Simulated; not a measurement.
# Fe3Ge: the cost of one run

Program: an electronic-structure code. Level of theory: DFT PBE, scalar-relativistic, plane waves, PAW. These are calculated values, not measurements.

1 further run of the same task is left out (it didn't finish).

**1. The structure to begin with**

Symmetry: Pm-3m, No. 221, cubic system. Conventional cell: a = 3.661 Å, b = 3.661 Å, c = 3.661 Å, α = 90.00°, β = 90.00°, γ = 90.00°. Fe (site symmetry 4/mmm) has 8 Fe at 2.59 Å and 4 Ge at 2.59 Å as nearest neighbours. Ge (site symmetry m-3m) has 12 Fe at 2.59 Å as nearest neighbours.

Coordinates:

```cif
data_structure
_symmetry_space_group_name_H-M 'P 1'
_symmetry_Int_Tables_number 1
_cell_length_a 3.6605
_cell_length_b 3.6605
_cell_length_c 3.6605
_cell_angle_alpha 90.000
_cell_angle_beta 90.000
_cell_angle_gamma 90.000
_cell_volume 49.05
loop_
_atom_site_label
_atom_site_type_symbol
_atom_site_fract_x
_atom_site_fract_y
_atom_site_fract_z
_atom_site_occupancy
Fe1 Fe 0.00000 0.50000 0.50000 1
Fe2 Fe 0.50000 0.50000 0.00000 1
Fe3 Fe 0.50000 0.00000 0.50000 1
Ge1 Ge 0.00000 0.00000 0.00000 1
```

The start is a polymorph listed in a database, not an invented cell.

**2. The guess as it stands, on a coarse mesh**

The input, input.yaml:

```yaml
crystal:
  lattice:
    - [3.66050053, 0.0, 0.0]
    - [0.0, 3.66050053, 0.0]
    - [0.0, 0.0, 3.66050053]
  atoms:
    - { symbol: Fe, position: [0.0, 0.5, 0.5], spin: 4.0 }
    - { symbol: Fe, position: [0.5, 0.5, 0.0], spin: 4.0 }
    - { symbol: Fe, position: [0.5, 0.0, 0.5], spin: 4.0 }
    - { symbol: Ge, position: [0.0, 0.0, 0.0] }
basis:
  ecutwfc: 420
kpoints:
  mp_grid: { grid: [6, 6, 6] }
hamiltonian:
  xc: pbe
scf:
  occupations: { method: gaussian, width: 0.1 }
  lower_state_search: "off"
output:
  forces: true
  stress: true
  eigenvalues: true
  populations: true
magnetization:
  spin_polarized: true
```

Launch:

```bash
$ dft run input.yaml --threads 1 --pin off --max-ram 2560MiB --backend cpu --events-out ev --progress --plain --runs-dir out
```

What time and memory should one allow on 1 thread of Intel Xeon Platinum 8259CL at 2.50GHz (Skylake/Cascade Lake), shared host?

About 6.9 s, with a peak of 0.42 GiB.
